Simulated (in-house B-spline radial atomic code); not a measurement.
**Fl⁹⁺: ionisation energy by several methods**

How far do functionals differ on the ionisation energy of Fl⁹⁺? Each run solves Fl⁹⁺ and then the next ion ([Rn] 5f14 6d4).

Program: in-house B-spline radial atomic code version 1. Level of theory: scalar-relativistic (X2C), several functionals, spin-polarised, exact exchange averaged over the configuration; spherical all-electron atom at the radial basis limit. These are calculated values, not measurements, unless marked.

**1. Starting point**

- element: flerovium (Z = 114)
- charge: +9
- electrons: 105
- configuration: [Rn] 5f14 6d5
- nucleus: Fermi, rms radius 6.104 fm

Outer shells as boxes (Hund's rule):

[Rn] 5f14 6d5
```
[Rn] core
5f [↑↓][↑↓][↑↓][↑↓][↑↓][↑↓][↑↓]
6d [↑ ][↑ ][↑ ][↑ ][↑ ]
```

Where spins are not typed, each open shell is filled with up spins first.

The configuration is taken from the isoelectronic series, and need not be the lowest at this charge.

**2. CAM-B3LYP, a range-separated hybrid**

Input settings:

```ini
Z = 114
electrons = 105.0
configuration = [Rn] 5f14 6d5
hamiltonian = x2c
method = camb3lyp
spin_polarised = True
nucleus = fermi
rms_radius = 6.103572572549927
mass_number = 290
atomic_mass = 290.191875
speed_of_light = 137.035999084
exact_exchange = averaged over the configuration
```

Run with:

```bash
$ python run_scf.py task.json out
```

The settings of every run stand in task.json; they run in order.

Main fields of the result record, rounded:

```text
status: converged
scf [iteration, energy, orbital gradient]:
  - [1, -49307.9378664, 3.49]
  - [2, -49334.4316088, 0.833]
  - [3, -49344.2036479, 0.189]
  - [4, -49344.6441973, 0.0711]
  - [5, -49344.6887776, 0.0184]
  - [6, -49344.693017, 0.00421]
  - [7, -49344.6932699, 0.00104]
  - [8, -49344.6932899, 3.43e-05]
  - [9, -49344.6932899, 4.37e-06]
  - [10, -49344.6932899, 1.13e-07]
energy [hartree]: {"total": -49344.6932899, "kinetic": 71910.2658054, "nuclear": -137600.649298, "coulomb": 17089.0671132, "exact_exchange": -146.657909714, "xc": -596.719000749}
orbitals [hartree, bohr; first row names the columns]:
  - ["name", "occ", "eps", "<r>", "<r^2>", "<1/r>", "r_max"]
  - ["1s up", 1.0, -7382.0327, 0.0084023, 0.00010863, 247.76, 0.003852]
  - ["1s down", 1.0, -7382.0333, 0.0084023, 0.00010863, 247.76, 0.003852]
  - ["2s up", 1.0, -1520.2759, 0.038489, 0.0018364, 62.47, 0.032777]
  - ["2s down", 1.0, -1520.2618, 0.038489, 0.0018364, 62.471, 0.032777]
  - ["2p up", 3.0, -1149.7455, 0.039292, 0.0019235, 33.829, 0.029746]
  - ["2p down", 3.0, -1149.7311, 0.039292, 0.0019235, 33.829, 0.029746]
  - ["3s up", 1.0, -413.71226, 0.10323, 0.01239, 20.668, 0.096321]
  - ["3s down", 1.0, -413.70641, 0.10323, 0.01239, 20.668, 0.096322]
  - ["3p up", 3.0, -314.78149, 0.11247, 0.014832, 13.287, 0.10421]
  - ["3p down", 3.0, -314.77538, 0.11247, 0.014831, 13.287, 0.10421]
  - ["3d up", 5.0, -248.64978, 0.10577, 0.013076, 11.329, 0.087342]
  - ["3d down", 5.0, -248.63819, 0.10577, 0.013076, 11.329, 0.087346]
  - ["4s up", 1.0, -123.14881, 0.22185, 0.055827, 8.4374, 0.21409]
  - ["4s down", 1.0, -123.13541, 0.22185, 0.05583, 8.4368, 0.2141]
  - ["4p up", 3.0, -90.941727, 0.24829, 0.070241, 5.9887, 0.23878]
  - ["4p down", 3.0, -90.930097, 0.24828, 0.070239, 5.9885, 0.23879]
  - ["4d up", 5.0, -66.158119, 0.25931, 0.077362, 5.1581, 0.24403]
  - ["4d down", 5.0, -66.142857, 0.25932, 0.077362, 5.1578, 0.24405]
  - ["5s up", 1.0, -36.256285, 0.43806, 0.2149, 3.7821, 0.42593]
  - ["5s down", 1.0, -36.225265, 0.43811, 0.21496, 3.782, 0.42592]
  - ["5p up", 3.0, -25.400892, 0.50401, 0.28529, 2.8338, 0.48552]
  - ["5p down", 3.0, -25.372012, 0.50413, 0.2854, 2.8326, 0.48564]
  - ["4f up", 7.0, -44.798649, 0.24601, 0.069678, 4.7524, 0.2051]
  - ["4f down", 7.0, -44.787091, 0.24599, 0.069667, 4.7526, 0.2051]
  - ["5d up", 5.0, -16.375331, 0.57207, 0.37054, 2.3634, 0.53778]
  - ["5d down", 5.0, -16.345182, 0.57192, 0.37019, 2.363, 0.53807]
  - ["6s up", 1.0, -10.816681, 0.88151, 0.86391, 1.6655, 0.83789]
  - ["6s down", 1.0, -10.71562, 0.87525, 0.85181, 1.6833, 0.83442]
  - ["6p up", 3.0, -7.6982637, 1.0634, 1.257, 1.2571, 0.99913]
  - ["6p down", 3.0, -7.5140828, 1.0559, 1.2411, 1.2713, 0.99241]
  - ["5f up", 7.0, -8.4864825, 0.66957, 0.518, 1.9322, 0.58849]
  - ["5f down", 7.0, -8.4472699, 0.66581, 0.5114, 1.9408, 0.58815]
  - ["6d up", 5.0, -5.0674262, 1.3248, 1.956, 0.97545, 1.2231]
sum_r [bohr^k]: {"-1": 1319.835, "1": 43.94595, "2": 34.5833}
radius_at_0.001 [bohr]: 2.707
radius_enclosing_fraction [bohr]: {"0.5": 0.2801, "0.9": 0.9731, "0.99": 1.726}
slater [hartree]:
  F0(6p up,6p up): 0.84416
  F2(6p up,6p up): 0.4659
  F0(6p up,6p down): 0.84706
  F2(6p up,6p down): 0.46672
  F0(6p up,6d up): 0.74298
  F2(6p up,6d up): 0.38718
  G1(6p up,6d up): 0.44444
  G3(6p up,6d up): 0.28555
  F0(6p down,6p down): 0.85002
  F2(6p down,6p down): 0.46761
  F0(6p down,6d up): 0.74466
  F2(6p down,6d up): 0.38615
  F0(6d up,6d up): 0.67803
  F2(6d up,6d up): 0.37317
  F4(6d up,6d up): 0.2574
ionisation_energy [hartree]: 5.23487324
```

Wall time 5.8 s (1 thread, shared host).

The run also solves the next ion with the same method; the record keeps the difference, ionisation_energy. radius_at_0.001 is where the density falls to 0.001 electrons per bohr³.

Radial density 4πr²n(r) and radial functions P(r) = rR(r):

```csv
r (bohr),4πr²n,6p down,6d up
0.00123,149.1,0.0163,0.0001
0.00190,185.3,0.0281,0.0003
0.00293,210.5,0.0483,0.0008
0.00452,210.7,0.0819,0.0022
0.00698,181.5,0.1343,0.0063
0.0108,151.9,0.2047,0.0177
0.0166,176.9,0.2680,0.0457
0.0256,237.4,0.2566,0.1071
0.0395,214.8,0.0698,0.2090
0.0609,194.7,-0.2557,0.2912
0.0939,237.6,-0.3080,0.1725
0.145,163.4,0.2367,-0.2219
0.223,183.9,0.4016,-0.3451
0.344,83.70,-0.4965,0.2777
0.531,76.84,-0.3227,0.4810
0.819,36.64,1.0060,-0.4884
1.26,14.16,0.9662,-1.0427
1.95,1.741,0.2348,-0.5214
3.01,0.02499,0.0124,-0.0693
4.64,1.054e-05,0.0001,-0.0014
```

On the record's full grid the radial density has clear maxima near r = 0.0036, 0.032, 0.094, 0.22 bohr.

**3. BHandHLYP, a global hybrid**

The settings differ from step 2 so:

```diff
@@ -4,3 +4,3 @@
 hamiltonian = x2c
-method = camb3lyp
+method = bhandhlyp
 spin_polarised = True
```

Main fields:

```text
status: converged
iterations: 10
energy [hartree]: {"total": -49339.4941331, "kinetic": 71879.8191493, "nuclear": -137570.562066, "coulomb": 17089.407684, "exact_exchange": -362.528063666, "xc": -375.63083674}
orbitals [hartree, bohr; first row names the columns]:
  - ["name", "occ", "eps", "<r>"]
  - ["1s up", 1.0, -7396.989, 0.0084007]
  - ["1s down", 1.0, -7396.99, 0.0084007]
  - ["2s up", 1.0, -1525.8245, 0.038483]
  - ["2s down", 1.0, -1525.807, 0.038483]
  - ["2p up", 3.0, -1154.0692, 0.039293]
  - ["2p down", 3.0, -1154.0496, 0.039292]
  - ["3s up", 1.0, -416.44984, 0.10321]
  - ["3s down", 1.0, -416.44307, 0.10321]
  - ["3p up", 3.0, -316.98721, 0.11245]
  - ["3p down", 3.0, -316.97967, 0.11245]
  - ["3d up", 5.0, -250.39714, 0.10579]
  - ["3d down", 5.0, -250.38133, 0.1058]
  - ["4s up", 1.0, -124.5654, 0.22185]
  - ["4s down", 1.0, -124.54723, 0.22186]
  - ["4p up", 3.0, -92.106826, 0.24808]
  - ["4p down", 3.0, -92.091058, 0.24808]
  - ["4d up", 5.0, -67.026327, 0.25908]
  - ["4d down", 5.0, -67.003529, 0.25911]
  - ["5s up", 1.0, -36.85299, 0.43894]
  - ["5s down", 1.0, -36.809123, 0.43903]
  - ["5p up", 3.0, -25.913851, 0.50428]
  - ["5p down", 3.0, -25.872232, 0.50456]
  - ["4f up", 7.0, -45.382919, 0.24582]
  - ["4f down", 7.0, -45.369333, 0.2458]
  - ["5d up", 5.0, -16.724242, 0.57206]
  - ["5d down", 5.0, -16.679778, 0.57226]
  - ["6s up", 1.0, -11.003606, 0.88531]
  - ["6s down", 1.0, -10.862287, 0.87673]
  - ["6p up", 3.0, -7.8272014, 1.0642]
  - ["6p down", 3.0, -7.5656528, 1.0554]
  - ["5f up", 7.0, -8.6170204, 0.66969]
  - ["5f down", 7.0, -8.5716613, 0.66522]
  - ["6d up", 5.0, -5.0953695, 1.3223]
sum_r [bohr^k]: {"-1": 1319.462, "1": 43.93576, "2": 34.5504}
ionisation_energy [hartree]: 5.23791351
```

It took 1.2 s on 1 thread, shared host.

**4. ωB97X, a range-separated hybrid**

The settings differ from step 3 so:

```diff
@@ -4,3 +4,3 @@
 hamiltonian = x2c
-method = bhandhlyp
+method = wb97x
 spin_polarised = True
```

Main fields:

```text
status: converged
iterations: 10
energy [hartree]: {"total": -49346.1135568, "kinetic": 71919.7532036, "nuclear": -137611.793291, "coulomb": 17090.7766806, "exact_exchange": -129.191501333, "xc": -615.658648279}
orbitals [hartree, bohr; first row names the columns]:
  - ["name", "occ", "eps", "<r>"]
  - ["1s up", 1.0, -7380.1498, 0.0084022]
  - ["1s down", 1.0, -7380.1504, 0.0084022]
  - ["2s up", 1.0, -1519.7131, 0.038489]
  - ["2s down", 1.0, -1519.6993, 0.038489]
  - ["2p up", 3.0, -1149.2366, 0.039295]
  - ["2p down", 3.0, -1149.2226, 0.039294]
  - ["3s up", 1.0, -413.47239, 0.10324]
  - ["3s down", 1.0, -413.46665, 0.10324]
  - ["3p up", 3.0, -314.57804, 0.11248]
  - ["3p down", 3.0, -314.57209, 0.11248]
  - ["3d up", 5.0, -248.5019, 0.10577]
  - ["3d down", 5.0, -248.49051, 0.10578]
  - ["4s up", 1.0, -123.04556, 0.22184]
  - ["4s down", 1.0, -123.03276, 0.22185]
  - ["4p up", 3.0, -90.85661, 0.24831]
  - ["4p down", 3.0, -90.845276, 0.2483]
  - ["4d up", 5.0, -66.106574, 0.25933]
  - ["4d down", 5.0, -66.091726, 0.25933]
  - ["5s up", 1.0, -36.232855, 0.43799]
  - ["5s down", 1.0, -36.203954, 0.43808]
  - ["5p up", 3.0, -25.386233, 0.50402]
  - ["5p down", 3.0, -25.362475, 0.50421]
  - ["4f up", 7.0, -44.782745, 0.24601]
  - ["4f down", 7.0, -44.771218, 0.24599]
  - ["5d up", 5.0, -16.379435, 0.5721]
  - ["5d down", 5.0, -16.35698, 0.57197]
  - ["6s up", 1.0, -10.840262, 0.88174]
  - ["6s down", 1.0, -10.741675, 0.87466]
  - ["6p up", 3.0, -7.7323212, 1.0633]
  - ["6p down", 3.0, -7.540797, 1.055]
  - ["5f up", 7.0, -8.5138492, 0.66976]
  - ["5f down", 7.0, -8.4803277, 0.66559]
  - ["6d up", 5.0, -5.1044375, 1.3179]
sum_r [bohr^k]: {"-1": 1319.989, "1": 43.90853, "2": 34.46064}
ionisation_energy [hartree]: 5.22731069
```

Run time: 5.7 s. Hardware: 1 thread, shared host.

**5. PBE0, a global hybrid**

The settings differ from step 4 so:

```diff
@@ -4,3 +4,3 @@
 hamiltonian = x2c
-method = wb97x
+method = pbe0
 spin_polarised = True
```

Main fields:

```text
status: converged
iterations: 10
energy [hartree]: {"total": -49341.8879772, "kinetic": 71899.7517953, "nuclear": -137590.662204, "coulomb": 17089.5888685, "exact_exchange": -181.258800657, "xc": -559.307636402}
orbitals [hartree, bohr; first row names the columns]:
  - ["name", "occ", "eps", "<r>"]
  - ["1s up", 1.0, -7384.4205, 0.0084022]
  - ["1s down", 1.0, -7384.4212, 0.0084022]
  - ["2s up", 1.0, -1521.1804, 0.038489]
  - ["2s down", 1.0, -1521.1658, 0.038489]
  - ["2p up", 3.0, -1150.4181, 0.039294]
  - ["2p down", 3.0, -1150.4027, 0.039294]
  - ["3s up", 1.0, -414.15832, 0.10323]
  - ["3s down", 1.0, -414.15244, 0.10323]
  - ["3p up", 3.0, -315.12223, 0.11247]
  - ["3p down", 3.0, -315.116, 0.11246]
  - ["3d up", 5.0, -248.9036, 0.10578]
  - ["3d down", 5.0, -248.89127, 0.10578]
  - ["4s up", 1.0, -123.36375, 0.22185]
  - ["4s down", 1.0, -123.34969, 0.22185]
  - ["4p up", 3.0, -91.105999, 0.24823]
  - ["4p down", 3.0, -91.093843, 0.24823]
  - ["4d up", 5.0, -66.261883, 0.25925]
  - ["4d down", 5.0, -66.245391, 0.25926]
  - ["5s up", 1.0, -36.304665, 0.43833]
  - ["5s down", 1.0, -36.271472, 0.4384]
  - ["5p up", 3.0, -25.440897, 0.50411]
  - ["5p down", 3.0, -25.410303, 0.50428]
  - ["4f up", 7.0, -44.847926, 0.24597]
  - ["4f down", 7.0, -44.836175, 0.24595]
  - ["5d up", 5.0, -16.384596, 0.57206]
  - ["5d down", 5.0, -16.352709, 0.57195]
  - ["6s up", 1.0, -10.790151, 0.88242]
  - ["6s down", 1.0, -10.677104, 0.87486]
  - ["6p up", 3.0, -7.6661402, 1.0633]
  - ["6p down", 3.0, -7.4588024, 1.0541]
  - ["5f up", 7.0, -8.4549829, 0.66967]
  - ["5f down", 7.0, -8.4147341, 0.66548]
  - ["6d up", 5.0, -5.0235669, 1.3228]
sum_r [bohr^k]: {"-1": 1319.719, "1": 43.92933, "2": 34.53276}
ionisation_energy [hartree]: 5.2456945
```

It took 1.5 s on 1 thread, shared host.

**6. TPSSh, a global hybrid**

The settings differ from step 5 so:

```diff
@@ -4,3 +4,3 @@
 hamiltonian = x2c
-method = pbe0
+method = tpssh
 spin_polarised = True
```

Main fields:

```text
status: converged
iterations: 9
energy [hartree]: {"total": -49339.9652961, "kinetic": 71894.2338369, "nuclear": -137583.621743, "coulomb": 17088.0254825, "exact_exchange": -72.4993698909, "xc": -666.10350279}
orbitals [hartree, bohr; first row names the columns]:
  - ["name", "occ", "eps", "<r>"]
  - ["1s up", 1.0, -7379.2247, 0.0084027]
  - ["1s down", 1.0, -7379.2255, 0.0084027]
  - ["2s up", 1.0, -1518.7875, 0.038487]
  - ["2s down", 1.0, -1518.7759, 0.038487]
  - ["2p up", 3.0, -1148.4723, 0.039289]
  - ["2p down", 3.0, -1148.4599, 0.039289]
  - ["3s up", 1.0, -412.9308, 0.10323]
  - ["3s down", 1.0, -412.92613, 0.10323]
  - ["3p up", 3.0, -314.09692, 0.11246]
  - ["3p down", 3.0, -314.09191, 0.11246]
  - ["3d up", 5.0, -248.00353, 0.10578]
  - ["3d down", 5.0, -247.99303, 0.10578]
  - ["4s up", 1.0, -122.72582, 0.22184]
  - ["4s down", 1.0, -122.71432, 0.22185]
  - ["4p up", 3.0, -90.573575, 0.24824]
  - ["4p down", 3.0, -90.564486, 0.24823]
  - ["4d up", 5.0, -65.816207, 0.25933]
  - ["4d down", 5.0, -65.803907, 0.25932]
  - ["5s up", 1.0, -35.975208, 0.43833]
  - ["5s down", 1.0, -35.946038, 0.43843]
  - ["5p up", 3.0, -25.179216, 0.50415]
  - ["5p down", 3.0, -25.15528, 0.50436]
  - ["4f up", 7.0, -44.517138, 0.24607]
  - ["4f down", 7.0, -44.506366, 0.24606]
  - ["5d up", 5.0, -16.188333, 0.5721]
  - ["5d down", 5.0, -16.166224, 0.57193]
  - ["6s up", 1.0, -10.655282, 0.88207]
  - ["6s down", 1.0, -10.565388, 0.87462]
  - ["6p up", 3.0, -7.570349, 1.0638]
  - ["6p down", 3.0, -7.3945526, 1.0547]
  - ["5f up", 7.0, -8.3487142, 0.66971]
  - ["5f down", 7.0, -8.3123262, 0.6658]
  - ["6d up", 5.0, -4.9725559, 1.3226]
sum_r [bohr^k]: {"-1": 1319.634, "1": 43.93576, "2": 34.54317}
ionisation_energy [hartree]: 5.24213029
```

Wall time 1.6 s (1 thread, shared host).

Meta-GGA runs start from a PBE run whose iterations are not counted.

**7. HSE06, a range-separated hybrid**

The settings differ from step 6 so:

```diff
@@ -4,3 +4,3 @@
 hamiltonian = x2c
-method = tpssh
+method = hse06
 spin_polarised = True
```

Main fields:

```text
status: converged
iterations: 10
energy [hartree]: {"total": -49341.549073, "kinetic": 71900.5760856, "nuclear": -137591.000808, "coulomb": 17089.100773, "exact_exchange": -179.631717976, "xc": -560.593405124}
orbitals [hartree, bohr; first row names the columns]:
  - ["name", "occ", "eps", "<r>"]
  - ["1s up", 1.0, -7384.6874, 0.0084017]
  - ["1s down", 1.0, -7384.6882, 0.0084017]
  - ["2s up", 1.0, -1521.1706, 0.038487]
  - ["2s down", 1.0, -1521.1559, 0.038487]
  - ["2p up", 3.0, -1150.3478, 0.039294]
  - ["2p down", 3.0, -1150.3324, 0.039294]
  - ["3s up", 1.0, -414.14887, 0.10323]
  - ["3s down", 1.0, -414.14312, 0.10323]
  - ["3p up", 3.0, -315.09549, 0.11246]
  - ["3p down", 3.0, -315.08938, 0.11246]
  - ["3d up", 5.0, -248.86751, 0.10578]
  - ["3d down", 5.0, -248.85511, 0.10579]
  - ["4s up", 1.0, -123.35321, 0.22184]
  - ["4s down", 1.0, -123.33928, 0.22184]
  - ["4p up", 3.0, -91.089686, 0.24821]
  - ["4p down", 3.0, -91.077784, 0.24821]
  - ["4d up", 5.0, -66.239533, 0.25924]
  - ["4d down", 5.0, -66.223202, 0.25924]
  - ["5s up", 1.0, -36.283422, 0.43841]
  - ["5s down", 1.0, -36.24978, 0.43849]
  - ["5p up", 3.0, -25.425392, 0.50415]
  - ["5p down", 3.0, -25.394972, 0.50433]
  - ["4f up", 7.0, -44.82605, 0.24596]
  - ["4f down", 7.0, -44.814396, 0.24594]
  - ["5d up", 5.0, -16.368822, 0.57205]
  - ["5d down", 5.0, -16.337607, 0.57194]
  - ["6s up", 1.0, -10.769231, 0.88256]
  - ["6s down", 1.0, -10.654837, 0.87497]
  - ["6p up", 3.0, -7.6472202, 1.0635]
  - ["6p down", 3.0, -7.4385734, 1.0547]
  - ["5f up", 7.0, -8.4378935, 0.66964]
  - ["5f down", 7.0, -8.3980531, 0.6654]
  - ["6d up", 5.0, -5.0060755, 1.3232]
sum_r [bohr^k]: {"-1": 1319.728, "1": 43.93313, "2": 34.54322}
ionisation_energy [hartree]: 5.24326409
```

It took 4.5 s on 1 thread, shared host.

**8. Results**

| method | rung | total energy (hartree) | ΔSCF (eV) | −ε highest (eV) |
| --- | --- | --- | --- | --- |
| BHandHLYP | global hybrid | -49339.4941 | 142.53 | 138.65 (6d up) |
| PBE0 | global hybrid | -49341.8880 | 142.74 | 136.70 (6d up) |
| TPSSh | global hybrid | -49339.9653 | 142.65 | 135.31 (6d up) |
| CAM-B3LYP | range-separated hybrid | -49344.6933 | 142.45 | 137.89 (6d up) |
| ωB97X | range-separated hybrid | -49346.1136 | 142.24 | 138.90 (6d up) |
| HSE06 | range-separated hybrid | -49341.5491 | 142.68 | 136.22 (6d up) |

**Reading.** For the ionisation energy the methods span 0.50 eV, from ωB97X (142.24 eV) to PBE0 (142.74 eV), which is 0.35 % of the mean. No tabulated value is at hand. Relativistic terms that a run leaves out are large in so heavy an atom.

What each method cost (CPU seconds, one thread, shared host; runs marked * also made radial tables):

| method | CPU time |
| --- | --- |
| BHandHLYP* | 1.2 s |
| PBE0 | 1.5 s |
| TPSSh | 1.6 s |
| HSE06 | 4.5 s |
| ωB97X | 5.7 s |
| CAM-B3LYP* | 5.8 s |
